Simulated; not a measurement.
CH₅AlN₂, SMILES N=[CH][AlH][NH2], a rigid scan of one bond length

With the program through its Python package.

Typed at the interpreter:
```pycon
>>> from dataclasses import dataclass
>>> import dft as az
>>> import numpy as np
>>> @dataclass(frozen=True)
... class Options:
...     basis: str = "def2-SVP"
...     functional: str = "pbe0"
...
>>> opts = Options()
>>> geometry = (
...     az.Crystal.molecule()
...     .atom("N", (0.0339, 1.7211, -1.4485))
...     .atom("C", (-0.4247, 0.9212, -0.5848))
...     .atom("Al", (0.7524, -0.4943, 0.0294))
...     .atom("N", (0.2538, -1.7405, 1.3463))
...     .atom("H", (-0.6361, 2.507, -1.8138))
...     .atom("H", (-1.4284, 1.0043, -0.1852))
...     .atom("H", (2.2953, -0.5974, -0.5346))
...     .atom("H", (-0.6367, -2.1878, 0.9508))
...     .atom("H", (-0.1208, -1.1799, 2.2232))
... )
>>> symbols = [site.symbol for site in geometry.cartesian_sites]
>>> start = np.array([site.position_ang for site in geometry.cartesian_sites])
>>> axis = (start[3] - start[2]) / np.linalg.norm(start[3] - start[2])
>>> moving = [3, 7, 8]
>>> lengths, energies = [1.655, 1.73, 1.805, 1.88, 1.956, 2.031, 2.106, 2.219], []
>>> for length in lengths:
...     xyz = start.copy()
...     xyz[moving] += (length - np.linalg.norm(start[3] - start[2])) * axis
...     point = az.Crystal.molecule()
...     for symbol, place in zip(symbols, xyz):
...         point = point.atom(symbol, place.tolist())
...     base = point.calculation().basis(gaussian=opts.basis).functional(opts.functional)
...     summary = base.run(threads=1, backend="cpu").report
...     energies.append(summary["free_energy_ev"])
...     print(f"r = {length:6.3f} A  E = {energies[-1]:.5f} eV  <S^2> = {abs(summary['mean_field']['state']['spin_squared']):.3f}")
...
r =  1.655 A  E = -10680.78926 eV  <S^2> = 0.000
r =  1.730 A  E = -10681.09349 eV  <S^2> = 0.000
r =  1.805 A  E = -10681.21639 eV  <S^2> = 0.000
r =  1.880 A  E = -10681.21039 eV  <S^2> = 0.000
r =  1.956 A  E = -10681.11188 eV  <S^2> = 0.000
r =  2.031 A  E = -10680.95152 eV  <S^2> = 0.000
r =  2.106 A  E = -10680.74889 eV  <S^2> = 0.000
r =  2.219 A  E = -10680.39552 eV  <S^2> = 0.000
>>> # quartic fit about the minimum
>>> fit = np.polynomial.Polynomial.fit(lengths, np.array(energies) - min(energies), 4).convert()
>>> roots = [r.real for r in fit.deriv().roots() if abs(r.imag) < 1e-9 and fit.deriv(2)(r.real) > 0]
>>> r_e = min(roots, key=lambda r: abs(r - lengths[int(np.argmin(energies))]))
>>> print(f"minimum of the fit at {r_e:.4f} A, force constant {fit.deriv(2)(r_e):.2f} eV/A^2")
minimum of the fit at 1.8373 A, force constant 19.95 eV/A^2
```

Total energies depend on the basis set; only differences at equal settings carry meaning. The rest of the molecule is held rigid at a force-field or estimated start geometry, and the basis set is modest; single-reference methods fail as a bond breaks. The orbitals are restricted, so S² is zero by construction. Wall time of the script: 15 s on 1 thread of Arm Neoverse V2, on a shared host, peak memory 0.23 GiB.
